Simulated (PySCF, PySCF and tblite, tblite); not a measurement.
# C4H8F2O2: conformers and averaged spectra, part 3 of 3

PySCF and tblite. Atoms count from 0. The steps go on from the part before.

## 11. Shieldings, conformer 2: LDA/pcSseg-1 in chloroform

What the job is given:

```
{"job": {"xc": "LDA", "basis": "pcSseg-1", "solvent": "chloroform", "grid": 1, "kind": "nmr", "pop": false}, "charge": 0, "multiplicity": 1}
C     -2.110289     0.663152    -0.133353
O     -1.739255    -0.073653     1.018165
C     -0.839452    -1.121904     0.814181
C      0.493493    -0.670610     0.192394
F      0.338332    -0.489025    -1.158226
F      1.359111    -1.727793     0.284914
O      1.007050     0.425803     0.765767
C      2.267493     0.874614     0.260701
H     -2.434863    -0.001958    -0.943857
H     -2.942163     1.304050     0.164275
H     -1.281442     1.286426    -0.489210
H     -0.616946    -1.550230     1.796280
H     -1.253729    -1.903244     0.158061
H      3.035598     0.112571     0.422319
H      2.517494     1.777425     0.817552
H      2.191971     1.103321    -0.806414
```

The program printed:

```text
final grid: 61456 points
cycle   1  E = -503.3589733285  dE =  9.581e-01  |g| = 1.035e+00  |ddm| = 3.364e+00
cycle   2  E = -502.8512153791  dE =  5.078e-01  |g| = 2.017e+00  |ddm| = 2.332e+00
cycle   3  E = -503.5367577686  dE = -6.855e-01  |g| = 1.874e-01  |ddm| = 1.742e+00
cycle   4  E = -503.5422883484  dE = -5.531e-03  |g| = 9.197e-02  |ddm| = 1.744e-01
cycle   5  E = -503.5435349295  dE = -1.247e-03  |g| = 2.579e-02  |ddm| = 5.963e-02
cycle   6  E = -503.5436407995  dE = -1.059e-04  |g| = 8.374e-03  |ddm| = 2.349e-02
cycle   7  E = -503.5436551629  dE = -1.436e-05  |g| = 1.773e-03  |ddm| = 7.146e-03
cycle   8  E = -503.5436556441  dE = -4.812e-07  |g| = 5.694e-04  |ddm| = 1.277e-03
cycle   9  E = -503.5436556906  dE = -4.657e-08  |g| = 2.011e-04  |ddm| = 4.448e-04
cycle  10  E = -503.5436556982  dE = -7.555e-09  |g| = 3.592e-05  |ddm| = 1.887e-04
cycle  11  E = -503.5436556984  dE = -1.984e-10  |g| = 1.951e-05  |ddm| = 3.612e-05
converged SCF energy = -503.5436556984

GIAO shielding tensors (ppm)
atom      isotropic    diamagn.    paramagn.     s11        s22        s33       span
  0 C      119.494     248.932    -129.439     87.354     92.749    178.378     91.023
  1 O      326.221     393.583     -67.362    301.273    318.473    358.917     57.644
  2 C      101.282     246.106    -144.823     77.740     86.484    139.622     61.882
  3 C       43.635     247.028    -203.393     29.183     47.302     54.418     25.235
  4 F      239.715     479.532    -239.818    131.477    282.831    304.836    173.359
  5 F      258.379     475.413    -217.034    137.527    287.497    350.113    212.586
  6 O      236.950     399.596    -162.646    168.768    253.117    288.964    120.196
  7 C      130.142     245.263    -115.121     98.671    105.243    186.513     87.842
  8 H       27.855      29.501      -1.646     24.290     25.958     33.316      9.026
  9 H       27.207      28.186      -0.979     23.321     24.816     33.485     10.164
 10 H       27.194      31.662      -4.469     22.863     27.094     31.624      8.761
 11 H       26.872      27.964      -1.091     22.812     27.217     30.588      7.776
 12 H       27.156      28.630      -1.474     22.729     28.002     30.735      8.006
 13 H       27.012      27.532      -0.520     22.241     25.170     33.625     11.383
 14 H       27.147      27.635      -0.488     23.131     24.994     33.317     10.186
 15 H       27.008      29.037      -2.029     22.266     25.415     33.344     11.078
```

It took 8 s on 1 thread of Intel Xeon 6975P-C, shared host; peak memory 0.81 GiB.

Key values: HOMO -6.15 eV, LUMO 0.59 eV; dipole 1.46 D.

## 12. Single-point energy, conformer 2: M06-2X/cc-pVDZ in chloroform

The job, as its differences from that of step 11:

```diff
@@ -1,2 +1,2 @@
-{"job": {"xc": "LDA", "basis": "pcSseg-1", "solvent": "chloroform", "grid": 1, "kind": "nmr", "pop": false}, "charge": 0, "multiplicity": 1}
+{"job": {"xc": "M06-2X", "basis": "cc-pVDZ", "solvent": "chloroform", "kind": "sp"}, "charge": 0, "multiplicity": 1}
 C     -2.110289     0.663152    -0.133353
```

The program printed:

```text
coarse grid: 61456 points
cycle   1  E = -507.0275626254  dE =  1.354e+00  |g| = 9.623e-01  |ddm| = 6.579e+00
cycle   2  E = -506.9894043270  dE =  3.816e-02  |g| = 1.114e+00  |ddm| = 2.653e+00
cycle   3  E = -507.1996447973  dE = -2.102e-01  |g| = 4.818e-02  |ddm| = 1.405e+00
cycle   4  E = -507.2000343712  dE = -3.896e-04  |g| = 2.594e-02  |ddm| = 9.331e-02
cycle   5  E = -507.2001540560  dE = -1.197e-04  |g| = 7.934e-03  |ddm| = 4.161e-02
cycle   6  E = -507.2001656453  dE = -1.159e-05  |g| = 1.400e-03  |ddm| = 1.106e-02
cycle   7  E = -507.2001660981  dE = -4.528e-07  |g| = 4.038e-04  |ddm| = 3.038e-03
final grid: 133432 points
cycle   8  E = -507.2007583530  dE = -1.040e-05  |g| = 1.880e-03  |ddm| = 2.057e-02
cycle   9  E = -507.2007587347  dE = -3.817e-07  |g| = 1.691e-03  |ddm| = 4.787e-03
cycle  10  E = -507.2007591836  dE = -4.489e-07  |g| = 2.509e-04  |ddm| = 2.130e-03
cycle  11  E = -507.2007591969  dE = -1.328e-08  |g| = 1.312e-04  |ddm| = 5.706e-04
cycle  12  E = -507.2007592008  dE = -3.904e-09  |g| = 1.864e-05  |ddm| = 2.261e-04
cycle  13  E = -507.2007592008  dE = -6.912e-11  |g| = 9.043e-06  |ddm| = 3.929e-05
converged SCF energy = -507.2007592008
```

It took 14 s on 1 thread of Intel Xeon 6975P-C, shared host; peak memory 0.73 GiB.

Key values: HOMO -9.08 eV, LUMO 2.99 eV; dipole 1.28 D.

## 13. Shieldings, conformer 3: LDA/pcSseg-1 in chloroform

What the job is given:

```
{"job": {"xc": "LDA", "basis": "pcSseg-1", "solvent": "chloroform", "grid": 1, "kind": "nmr", "pop": false}, "charge": 0, "multiplicity": 1}
C      2.442712     0.553777     0.224671
O      1.850203    -0.706508     0.487762
C      0.772811    -1.065818    -0.323747
C     -0.405472    -0.078512    -0.246186
F     -0.120241     1.045292    -0.980592
F     -0.583222     0.379426     1.020021
O     -1.524569    -0.668143    -0.711927
C     -2.709548     0.133918    -0.702652
H      3.363592     0.589856     0.809645
H      2.683645     0.664774    -0.840349
H      1.784926     1.374575     0.532488
H      1.058392    -1.142318    -1.384944
H      0.416135    -2.038945     0.027717
H     -2.958362     0.432709     0.319750
H     -3.505376    -0.488207    -1.111626
H     -2.573224     1.023068    -1.325203
```

The program printed:

```text
final grid: 61456 points
cycle   1  E = -503.3595785299  dE =  9.585e-01  |g| = 1.033e+00  |ddm| = 3.366e+00
cycle   2  E = -502.8641815061  dE =  4.954e-01  |g| = 2.001e+00  |ddm| = 2.187e+00
cycle   3  E = -503.5371717292  dE = -6.730e-01  |g| = 1.760e-01  |ddm| = 1.596e+00
cycle   4  E = -503.5422763130  dE = -5.105e-03  |g| = 8.371e-02  |ddm| = 1.612e-01
cycle   5  E = -503.5433892863  dE = -1.113e-03  |g| = 2.402e-02  |ddm| = 5.369e-02
cycle   6  E = -503.5434794468  dE = -9.016e-05  |g| = 7.785e-03  |ddm| = 2.058e-02
cycle   7  E = -503.5434916738  dE = -1.223e-05  |g| = 1.298e-03  |ddm| = 6.982e-03
cycle   8  E = -503.5434919574  dE = -2.836e-07  |g| = 5.097e-04  |ddm| = 1.328e-03
cycle   9  E = -503.5434919991  dE = -4.164e-08  |g| = 1.886e-04  |ddm| = 4.014e-04
cycle  10  E = -503.5434920046  dE = -5.510e-09  |g| = 4.233e-05  |ddm| = 1.370e-04
cycle  11  E = -503.5434920049  dE = -2.950e-10  |g| = 1.293e-05  |ddm| = 3.767e-05
converged SCF energy = -503.5434920049

GIAO shielding tensors (ppm)
atom      isotropic    diamagn.    paramagn.     s11        s22        s33       span
  0 C      118.768     248.056    -129.288     86.373     91.592    178.339     91.966
  1 O      326.122     393.015     -66.892    300.499    319.618    358.250     57.750
  2 C      101.340     246.702    -145.362     78.313     86.635    139.072     60.759
  3 C       42.849     246.739    -203.890     27.709     46.711     54.127     26.417
  4 F      242.777     478.786    -236.009    123.503    280.216    324.612    201.109
  5 F      269.648     478.396    -208.748    152.985    294.624    361.337    208.352
  6 O      237.778     398.266    -160.487    173.862    242.813    296.660    122.798
  7 C      130.860     245.386    -114.526     99.370    106.658    186.551     87.181
  8 H       27.165      27.666      -0.501     23.268     24.774     33.452     10.184
  9 H       27.782      28.925      -1.143     24.234     25.858     33.254      9.020
 10 H       27.068      30.711      -3.643     22.765     26.658     31.780      9.016
 11 H       27.229      29.364      -2.135     22.806     28.228     30.652      7.845
 12 H       26.913      28.804      -1.891     22.327     27.749     30.665      8.338
 13 H       27.077      28.480      -1.404     22.260     25.499     33.471     11.211
 14 H       27.289      26.819       0.470     23.330     25.079     33.458     10.128
 15 H       27.098      28.291      -1.193     22.333     25.517     33.443     11.111
```

Run time: 7.5 s. Hardware: 1 thread of Intel Xeon 6975P-C, shared host; peak memory 0.81 GiB.

This run: HOMO -6.17 eV, LUMO 0.59 eV; dipole 1.91 D.

## 14. Single-point energy, conformer 3: M06-2X/cc-pVDZ in chloroform

The job, as its differences from that of step 13:

```diff
@@ -1,2 +1,2 @@
-{"job": {"xc": "LDA", "basis": "pcSseg-1", "solvent": "chloroform", "grid": 1, "kind": "nmr", "pop": false}, "charge": 0, "multiplicity": 1}
+{"job": {"xc": "M06-2X", "basis": "cc-pVDZ", "solvent": "chloroform", "kind": "sp"}, "charge": 0, "multiplicity": 1}
 C      2.442712     0.553777     0.224671
```

The program printed:

```text
coarse grid: 61456 points
cycle   1  E = -507.0279072735  dE =  1.355e+00  |g| = 9.601e-01  |ddm| = 6.580e+00
cycle   2  E = -506.9900127167  dE =  3.789e-02  |g| = 1.112e+00  |ddm| = 2.653e+00
cycle   3  E = -507.1993467974  dE = -2.093e-01  |g| = 4.892e-02  |ddm| = 1.404e+00
cycle   4  E = -507.1997331397  dE = -3.863e-04  |g| = 2.741e-02  |ddm| = 9.336e-02
cycle   5  E = -507.1998652563  dE = -1.321e-04  |g| = 8.227e-03  |ddm| = 4.252e-02
cycle   6  E = -507.1998777323  dE = -1.248e-05  |g| = 1.465e-03  |ddm| = 1.127e-02
cycle   7  E = -507.1998782222  dE = -4.898e-07  |g| = 4.565e-04  |ddm| = 3.170e-03
final grid: 133432 points
cycle   8  E = -507.2008641611  dE = -9.751e-06  |g| = 1.859e-03  |ddm| = 2.080e-02
cycle   9  E = -507.2008645644  dE = -4.033e-07  |g| = 1.588e-03  |ddm| = 4.740e-03
cycle  10  E = -507.2008649611  dE = -3.968e-07  |g| = 2.302e-04  |ddm| = 2.057e-03
cycle  11  E = -507.2008649717  dE = -1.051e-08  |g| = 1.188e-04  |ddm| = 5.258e-04
cycle  12  E = -507.2008649748  dE = -3.157e-09  |g| = 1.322e-05  |ddm| = 2.041e-04
cycle  13  E = -507.2008649748  dE = -3.081e-11  |g| = 7.751e-06  |ddm| = 3.070e-05
converged SCF energy = -507.2008649748
```

Wall time 14 s (1 thread of Intel Xeon 6975P-C, shared host); peak memory 0.72 GiB.

This run: HOMO -9.09 eV, LUMO 3.02 eV; dipole 1.78 D.

## 15. Shieldings, conformer 4: LDA/pcSseg-1 in chloroform

What the job is given:

```
{"job": {"xc": "LDA", "basis": "pcSseg-1", "solvent": "chloroform", "grid": 1, "kind": "nmr", "pop": false}, "charge": 0, "multiplicity": 1}
C     -2.769752     0.449237     0.650994
O     -1.379411     0.303666     0.843634
C     -0.747333    -0.570963    -0.055164
C      0.748443    -0.596340     0.266093
F      1.313778    -1.528901    -0.570552
F      0.959113    -1.093861     1.512422
O      1.334346     0.598889     0.104084
C      2.722692     0.672462     0.436333
H     -3.118335     1.149161     1.412000
H     -2.994248     0.854581    -0.345203
H     -3.292769    -0.509436     0.771794
H     -1.129860    -1.598388     0.038729
H     -0.862089    -0.237425    -1.097707
H      2.871986     0.458126     1.498582
H      3.037035     1.692427     0.215883
H      3.298807    -0.034291    -0.168541
```

The program printed:

```text
final grid: 61456 points
cycle   1  E = -503.3581067084  dE =  9.576e-01  |g| = 1.033e+00  |ddm| = 3.370e+00
cycle   2  E = -502.8809806918  dE =  4.771e-01  |g| = 1.973e+00  |ddm| = 2.111e+00
cycle   3  E = -503.5367377551  dE = -6.558e-01  |g| = 1.672e-01  |ddm| = 1.517e+00
cycle   4  E = -503.5409845926  dE = -4.247e-03  |g| = 8.697e-02  |ddm| = 1.454e-01
cycle   5  E = -503.5421109159  dE = -1.126e-03  |g| = 2.435e-02  |ddm| = 5.463e-02
cycle   6  E = -503.5422049894  dE = -9.407e-05  |g| = 7.794e-03  |ddm| = 2.174e-02
cycle   7  E = -503.5422174279  dE = -1.244e-05  |g| = 1.685e-03  |ddm| = 6.266e-03
cycle   8  E = -503.5422178915  dE = -4.636e-07  |g| = 5.116e-04  |ddm| = 1.348e-03
cycle   9  E = -503.5422179290  dE = -3.749e-08  |g| = 1.946e-04  |ddm| = 3.962e-04
cycle  10  E = -503.5422179358  dE = -6.844e-09  |g| = 3.221e-05  |ddm| = 1.621e-04
cycle  11  E = -503.5422179360  dE = -1.575e-10  |g| = 1.568e-05  |ddm| = 2.849e-05
converged SCF energy = -503.5422179360

GIAO shielding tensors (ppm)
atom      isotropic    diamagn.    paramagn.     s11        s22        s33       span
  0 C      118.494     243.651    -125.157     82.938     88.294    184.250    101.312
  1 O      319.910     398.022     -78.112    288.083    299.641    372.005     83.922
  2 C       99.346     247.351    -148.005     74.039     81.601    142.398     68.359
  3 C       43.826     247.101    -203.275     30.442     47.334     53.703     23.261
  4 F      257.118     476.609    -219.492    137.248    287.789    346.315    209.067
  5 F      264.029     476.005    -211.976    160.848    305.206    326.032    165.184
  6 O      236.198     400.836    -164.638    172.195    243.306    293.093    120.898
  7 C      129.822     243.882    -114.060     97.794    105.181    186.492     88.698
  8 H       27.015      27.364      -0.349     23.162     24.438     33.444     10.283
  9 H       27.621      28.007      -0.386     23.617     25.280     33.965     10.347
 10 H       27.606      27.073       0.533     23.624     25.181     34.013     10.389
 11 H       27.242      29.568      -2.326     24.110     27.159     30.457      6.346
 12 H       27.378      30.916      -3.538     24.498     27.338     30.298      5.800
 13 H       27.090      27.526      -0.435     22.397     25.391     33.484     11.087
 14 H       27.236      27.442      -0.206     23.279     25.075     33.354     10.076
 15 H       27.061      27.149      -0.089     22.327     25.257     33.598     11.270
```

Wall time 7.5 s (1 thread of Intel Xeon 6975P-C, shared host); peak memory 0.82 GiB.

In short: HOMO -6.07 eV, LUMO 0.48 eV; dipole 1.32 D.

## 16. Single-point energy, conformer 4: M06-2X/cc-pVDZ in chloroform

The job, as its differences from that of step 15:

```diff
@@ -1,2 +1,2 @@
-{"job": {"xc": "LDA", "basis": "pcSseg-1", "solvent": "chloroform", "grid": 1, "kind": "nmr", "pop": false}, "charge": 0, "multiplicity": 1}
+{"job": {"xc": "M06-2X", "basis": "cc-pVDZ", "solvent": "chloroform", "kind": "sp"}, "charge": 0, "multiplicity": 1}
 C     -2.769752     0.449237     0.650994
```

The program printed:

```text
coarse grid: 61456 points
cycle   1  E = -507.0274100892  dE =  1.351e+00  |g| = 9.580e-01  |ddm| = 6.569e+00
cycle   2  E = -507.0006656971  dE =  2.674e-02  |g| = 1.082e+00  |ddm| = 2.644e+00
cycle   3  E = -507.1980853462  dE = -1.974e-01  |g| = 4.665e-02  |ddm| = 1.375e+00
cycle   4  E = -507.1984833128  dE = -3.980e-04  |g| = 2.034e-02  |ddm| = 8.617e-02
cycle   5  E = -507.1985588766  dE = -7.556e-05  |g| = 7.724e-03  |ddm| = 3.693e-02
cycle   6  E = -507.1985700922  dE = -1.122e-05  |g| = 1.449e-03  |ddm| = 1.083e-02
cycle   7  E = -507.1985705254  dE = -4.332e-07  |g| = 4.461e-04  |ddm| = 2.882e-03
final grid: 133432 points
cycle   8  E = -507.1993295260  dE = -9.021e-06  |g| = 1.648e-03  |ddm| = 1.953e-02
cycle   9  E = -507.1993298228  dE = -2.968e-07  |g| = 1.494e-03  |ddm| = 4.230e-03
cycle  10  E = -507.1993301984  dE = -3.756e-07  |g| = 2.360e-04  |ddm| = 2.010e-03
cycle  11  E = -507.1993302098  dE = -1.142e-08  |g| = 1.093e-04  |ddm| = 5.177e-04
cycle  12  E = -507.1993302127  dE = -2.830e-09  |g| = 1.308e-05  |ddm| = 1.945e-04
cycle  13  E = -507.1993302127  dE = -3.456e-11  |g| = 7.400e-06  |ddm| = 3.157e-05
converged SCF energy = -507.1993302127
```

It took 13 s on 1 thread of Intel Xeon 6975P-C, shared host; peak memory 0.74 GiB.

In short: HOMO -9.07 eV, LUMO 2.88 eV; dipole 1.36 D.

## 17. The ensemble: properties at LDA/pcSseg-1 in chloroform

What the job is given:

```
{"job": {"study": "conf", "smiles": "COCC(F)(F)OC", "search": {"seed": 1203, "n_embed": 150, "ff_keep": 22, "window": 2.0, "nmax": 10, "temps": [220, 250, 273.15, 298.15, 350], "t_ref": 298.15, "order": 0.001, "w0": 100.0}, "level": {"nmr": {"xc": "LDA", "basis": "pcSseg-1", "solvent": "chloroform", "grid": 1}, "sp": {"xc": "M06-2X", "basis": "cc-pVDZ", "solvent": "chloroform"}, "alter": {"geometry": "GFN1-xTB"}, "change": "LDA/pcSseg-1; solvent chloroform; energies M06-2X/cc-pVDZ; grid level 1; GFN1-xTB geometries", "top": 4}, "kind": "conf"}, "charge": 0, "multiplicity": 1}
C     -2.110289     0.663152    -0.133353
O     -1.739255    -0.073653     1.018165
C     -0.839452    -1.121904     0.814181
C      0.493493    -0.670610     0.192394
F      0.338332    -0.489025    -1.158226
F      1.359111    -1.727793     0.284914
O      1.007050     0.425803     0.765767
C      2.267493     0.874614     0.260701
H     -2.434863    -0.001958    -0.943857
H     -2.942163     1.304050     0.164275
H     -1.281442     1.286426    -0.489210
H     -0.616946    -1.550230     1.796280
H     -1.253729    -1.903244     0.158061
H      3.035598     0.112571     0.422319
H      2.517494     1.777425     0.817552
H      2.191971     1.103321    -0.806414
```

The program printed:

```text
conformer  sym    E(xTB)   E(DFT)   G(298.15 K)  weight  dipole/D
    1     C1      0.000    0.259    0.073   0.2715    2.463
    2     C1      0.000    0.066    0.000   0.3073    1.282
    3     C1      0.501    0.000    0.019   0.2975    1.776
    4     C1      1.568    0.963    0.539   0.1238    1.358

mean shielding (ppm) by class
class atoms           220 K      250 K   273.15 K   298.15 K      350 K
  0 C  0            118.838    118.823    118.814    118.805     118.79
  1 O  1            325.506    325.408     325.34    325.275    325.163
  2 C  2            101.124    101.094    101.073    101.052    101.017
  3 C  3             43.594     43.612     43.624     43.634     43.651
  4 F  4,5          255.932    256.112    256.228    256.337    256.518
  5 O  6            234.663    234.575    234.522    234.475    234.404
  6 C  7            130.485    130.474    130.467     130.46    130.448
  7 H  8,9,10        27.386     27.387     27.387     27.388     27.389
  8 H  11,12         27.077     27.082     27.085     27.087     27.092
  9 H  13,14,15       27.11      27.11     27.111     27.111     27.111
```

It took 86 s on 1 thread of Intel Xeon 6975P-C, shared host. This counts the runs that the step sums up.

Against the first level, at 298 K (shieldings, ppm; largest changes first):

```tsv
atoms	PBE0/pcSseg-1	LDA/pcSseg-1 in chloroform	change
F4, F5	273.3	256.3	-16.9
C3	55.6	43.6	-12.0
O6	244.5	234.5	-10.0
C2	109.9	101.1	-8.8
C0	125.7	118.8	-6.9
C7	135.4	130.5	-4.9
O1	323.6	325.3	+1.7
H11, H12	27.97	27.09	-0.88
H8, H9, H10	28.12	27.39	-0.73
H13, H14, H15	27.83	27.11	-0.72
```

Weights: from PBE0/pcSseg-1 energies 1: 48 %, 2: 21 %, 3: 19 %, 4: 13 %; from M06-2X/cc-pVDZ in chloroform energies 1: 27 %, 2: 31 %, 3: 30 %, 4: 12 % (with a dispersion term where the level has one and the same thermal terms, so they don't follow from the SCF energies alone). Times: 77 s and 86 s.

## 18. Results

What follows sums up all 3 parts.

| quantity | value |
| --- | --- |
| conformers | 4; the first in weight is no. 1 (C1), 48 % at 298 K |
| root-mean-square dipole | 1.94 D |
| averaged $^{13}$C shifts (PBE0/pcSseg-1) | 131.3, 77.0, 61.2, 51.6 ppm |
| averaged $^{1}$H shifts (PBE0/pcSseg-1) | 3.88, 3.75, 3.59 ppm |
| averaged $^{19}$F shifts (PBE0/pcSseg-1) | -102.3 ppm |

**Reading.** At 298 K conformer 1 holds 48 % of the ensemble (55 % at 220 K, 45 % at 350 K). Among conformers over 5 %, H11, H12 differ by 0.31 ppm, while the average moves by 0.01 ppm from 220 to 350 K. Going from PBE0/pcSseg-1 to LDA/pcSseg-1 in chloroform moves F4 most, by 16.9 ppm of raw shielding (the geometries differ too); the energies behind the two averages rank different conformers first.
